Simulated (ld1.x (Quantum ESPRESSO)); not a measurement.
# Pseudopotential generation for selenium: PAW, PBE

Task: generate the file, and judge it by its errors in other configurations, its logarithmic derivatives, its ghosts and its cutoff.

Program: ld1.x (Quantum ESPRESSO) 7.5. Reference atom: PBE, scalar-relativistic, spherical and spin-unpolarised. All values are calculated.

## Step 1: Starting point

Typed settings, in words:

```
element                 : selenium (Se, Z = 34)
type                    : PAW
frozen core             : [Ne]
valence charge          : 24
reference configuration : 3s2 3p6 3d10 4s2 4p4
partial waves           : 3s (bound): rcut 0.75, rcutus 0.85 bohr; 4s (bound): rcut 0.75, rcutus 0.85 bohr; 3p (bound): rcut 0.80, rcutus 0.90 bohr; 4p (bound): rcut 0.80, rcutus 0.90 bohr; 3d (bound): rcut 0.45, rcutus 0.55 bohr; 3d channel at -2.3 Ry: rcut 0.45, rcutus 0.55 bohr
local potential         : all-electron potential smoothed inside 0.40 bohr (lloc = -1)
core correction         : not asked for
augmentation charge     : GAUSS, radius 0.45 bohr
```

The outer shells as boxes (Hund's rule for the drawing; the calculation is spin-unpolarised):

```
[Ne] core
3s [↑↓]
3p [↑↓][↑↓][↑↓]
3d [↑↓][↑↓][↑↓][↑↓][↑↓]
4s [↑↓]
4p [↑↓][↑ ][↑ ]
```

## Step 2: The generation run

Input file Se.in:

```
 &input
   title='Se', zed=34., rel=1, dft='PBE', iswitch=3,
   config='[Ar] 3d10 4s2 4p4',
   nld=3, rlderiv=1.00, eminld=-18.0, emaxld=5.0, deld=0.04
 /
 &inputp
   pseudotype=3, lpaw=.true., tm=.true., lloc=-1, rcloc=0.40,
   nlcc=.false.,
   which_augfun='GAUSS', rmatch_augfun=0.45,
   file_pseudopw='Se.UPF', file_wfcaegen='ae.wfc', file_wfcncgen='nc.wfc', file_beta='beta', file_chi='chi', file_wfcusgen='us.wfc'
 /
6
3S  1  0   2.00   0.00  0.75  0.85  0.0
4S  2  0   2.00   0.00  0.75  0.85  0.0
3P  2  1   6.00   0.00  0.80  0.90  0.0
4P  3  1   4.00   0.00  0.80  0.90  0.0
3D  3  2  10.00   0.00  0.45  0.55  0.0
3D  3  2   0.00  -2.30  0.45  0.55  0.0
 &test
   configts(1)='3s2 3p6 3d10 4s2 4p4'
 /
```

On the command line:

```bash
$ ld1.x < Se.in > Se.out
```

Output in Se.out (without the banner and most projector matrices):

```text
     Program LD1 v.7.5
     --------------------------- All-electron run ----------------------------

     Se
     scalar relativistic calculation

     atomic number is 34.00
     dft =PBE   lsd =0 sic =0 latt =0  beta=0.20 tr2=1.0E-14
     Exchange-correlation= PBE
                           (   1   4   3   4   0   0   0)
     mesh =1211 r(mesh) =  99.34906 a.u. xmin = -7.00 dx = 0.01250
     1 Ry =  13.60569312 eV, c = 137.03599908

     n l     nl                  e(Ry)          e(Ha)          e(eV)
     1 0     1S 1( 2.00)      -919.1109      -459.5554    -12505.1404
     2 0     2S 1( 2.00)      -118.1270       -59.0635     -1607.1992
     2 1     2P 1( 6.00)      -103.8987       -51.9494     -1413.6139
     3 0     3S 1( 2.00)       -15.6929        -7.8465      -213.5132
     3 1     3P 1( 6.00)       -11.2438        -5.6219      -152.9802
     3 2     3D 1(10.00)        -3.9046        -1.9523       -53.1252
     4 0     4S 1( 2.00)        -1.2706        -0.6353       -17.2871
     4 1     4P 1( 4.00)        -0.4786        -0.2393        -6.5114

     final scf error:  7.2E-15 reached in  37 iterations

     Etot =   -4859.930912 Ry,   -2429.965456 Ha,  -66122.728588 eV

     Ekin =    4959.210068 Ry,    2479.605034 Ha,   67473.490323 eV
     Encl =  -11716.142983 Ry,   -5858.071491 Ha, -159406.246009 eV
     Eh   =    2072.608841 Ry,    1036.304420 Ha,   28199.279851 eV
     Exc  =    -175.606838 Ry,     -87.803419 Ha,   -2389.252753 eV

     normalization and overlap integrals

     s(1S/1S) =  1.000000  <r> =   0.0441  <r2> =    0.0026  r(max) =   0.0287
     s(2S/2S) =  1.000000  <r> =   0.1959  <r2> =    0.0453  r(max) =   0.1651
     s(2P/2P) =  1.000000  <r> =   0.1711  <r2> =    0.0359  r(max) =   0.1318
     s(3S/3S) =  1.000000  <r> =   0.5740  <r2> =    0.3794  r(max) =   0.5021
     s(3P/3P) =  1.000000  <r> =   0.5896  <r2> =    0.4078  r(max) =   0.5021
     s(3D/3D) =  1.000000  <r> =   0.6306  <r2> =    0.4978  r(max) =   0.4544
     s(4S/4S) =  1.000000  <r> =   1.7954  <r2> =    3.7077  r(max) =   1.5085
     s(4P/4P) =  1.000000  <r> =   2.3024  <r2> =    6.2781  r(max) =   1.8196

     ------------------------ End of All-electron run ------------------------

     --------------------- Generating PAW atomic setup --------------------

      Generating local potential from pseudized AE potential:
      Matching radius rcloc =   0.4000

      Local pseudo, rcloc= 0.396 Estimated cut-off energy=   152.55 Ry

      Computing core charge for PAW:

       r > 0.26 : true rho core
       r < 0.26 : rho core = a sin(br)/r    a= 135.22  b=  10.07

      Integrated core pseudo-charge :   4.88
      Wfc-us  3S rcutus= 0.860  Estimated cut-off energy=    71.74 Ry
      Wfc-us  4S rcutus= 0.860  Estimated cut-off energy=   142.70 Ry
      Wfc-us  3P rcutus= 0.904  Estimated cut-off energy=   102.41 Ry
      Wfc-us  4P rcutus= 0.904  Estimated cut-off energy=   188.82 Ry
      Wfc-us  3D rcutus= 0.548  Estimated cut-off energy=   374.42 Ry
      Wfc-us  3D rcutus= 0.548  Estimated cut-off energy=   378.83 Ry

     Required augmentation: GAUSS   radius:    0.450000
     Message from routine us2paw:
     GAUSS augmentation functions are ususally harder than BESSEL; use BESSEL instead unless you have discontinuity in local potential

     Estimated PAW energy = -856.329235 Ryd

     The PAW screened D coefficients
    54.45673    23.17345     0.00000     0.00000     0.00000     0.00000
    23.17345     9.70129     0.00000     0.00000     0.00000     0.00000
     0.00000     0.00000     4.57426     4.41890     0.00000     0.00000
     0.00000     0.00000     4.41890     1.99299     0.00000     0.00000
     0.00000     0.00000     0.00000     0.00000    -2.10360    -1.53399
     0.00000     0.00000     0.00000     0.00000    -1.53399    -1.11647

     The PAW descreened D coefficients (US)
   -10.53252    -6.41881     0.00000     0.00000     0.00000     0.00000
    -6.41881    -3.46508     0.00000     0.00000     0.00000     0.00000
     0.00000     0.00000    22.52951    -3.81885     0.00000     0.00000
     0.00000     0.00000    -3.81885    -4.90194     0.00000     0.00000
     0.00000     0.00000     0.00000     0.00000     6.74250     5.16763
     0.00000     0.00000     0.00000     0.00000     5.16763     3.95751

     ------------------- End of pseudopotential generation -------------------

     [... the all-electron block is printed once more ...]


     Computing logarithmic derivative in   1.00492
     Computing logarithmic derivative in   1.00492
     Computing the partial wave expansion
     R is outside the sphere for l=    0 j= 0.00
     R is outside the sphere for l=    0 j= 0.00
     R is outside the sphere for l=    1 j= 0.00
     R is outside the sphere for l=    1 j= 0.00
     R is outside the sphere for l=    2 j= 0.00
     R is outside the sphere for l=    2 j= 0.00

     ---------------------- Testing the pseudopotential ----------------------

     Se
     scalar relativistic calculation

     atomic number is 34.00   valence charge is 24.00
     dft = SLA  PW   PBX  PBC   lsd =0 sic =0 latt =0  beta=0.20 tr2=1.0E-14
     mesh =1211 r(mesh) =  99.34906 xmin = -7.00 dx = 0.01250

     n l     nl             e AE (Ry)        e PS (Ry)    De AE-PS (Ry)
     1 0     3S   1( 2.00)      -15.69293      -15.69252       -0.00041
     2 1     3P   1( 6.00)      -11.24384      -11.24360       -0.00024
     3 2     3D   1(10.00)       -3.90463       -3.90430       -0.00033
     2 0     4S   1( 2.00)       -1.27058       -1.27050       -0.00008
     3 1     4P   1( 4.00)       -0.47858       -0.47853       -0.00005

     eps = 8.9E-15  iter = 30

     Etot =   -4859.930912 Ry,   -2429.965456 Ha,  -66122.728588 eV
     Etotps =  -856.328838 Ry,    -428.164419 Ha,  -11650.947376 eV

     Ekin =     815.927809 Ry,     407.963904 Ha,   11101.263374 eV
     Encl =   -2117.603810 Ry,   -1058.801905 Ha,  -28811.467589 eV
     Ehrt =     620.956049 Ry,     310.478024 Ha,    8448.537442 eV
     Ecxc =    -175.608885 Ry,     -87.804443 Ha,   -2389.280603 eV

     ---------------------- End of pseudopotential test ----------------------
```

Run time: 3.3 s. Hardware: 1 thread, shared host. (Generation and the later configuration tests together.)

Partial waves on a coarse radial grid (AE all-electron, PS pseudo):

| r (bohr) | 4p AE | 4p PS |
| --- | --- | --- |
| 0.045 | -0.1072 | 0.0170 |
| 0.090 | -0.1866 | 0.0657 |
| 0.135 | -0.1619 | 0.1392 |
| 0.180 | -0.0707 | 0.2274 |
| 0.225 | 0.0424 | 0.3183 |
| 0.270 | 0.1476 | 0.4000 |
| 0.315 | 0.2296 | 0.4623 |
| 0.360 | 0.2828 | 0.4980 |
| 0.405 | 0.3079 | 0.5037 |
| 0.450 | 0.3080 | 0.4799 |
| 0.495 | 0.2877 | 0.4309 |
| 0.540 | 0.2517 | 0.3628 |
| 0.585 | 0.2042 | 0.2833 |
| 0.630 | 0.1489 | 0.1993 |
| 0.675 | 0.0888 | 0.1166 |
| 0.720 | 0.0261 | 0.0387 |
| 0.765 | -0.0372 | -0.0331 |
| 0.810 | -0.0998 | -0.0991 |
| 0.855 | -0.1606 | -0.1606 |
| 0.900 | -0.2189 | -0.2189 |
| 0.945 | -0.2741 | -0.2741 |
| 0.990 | -0.3259 | -0.3259 |
| 1.035 | -0.3741 | -0.3741 |
| 1.080 | -0.4186 | -0.4186 |
| 1.125 | -0.4594 | -0.4594 |
| 1.170 | -0.4965 | -0.4965 |

(Part 1 of 2 ends here.)
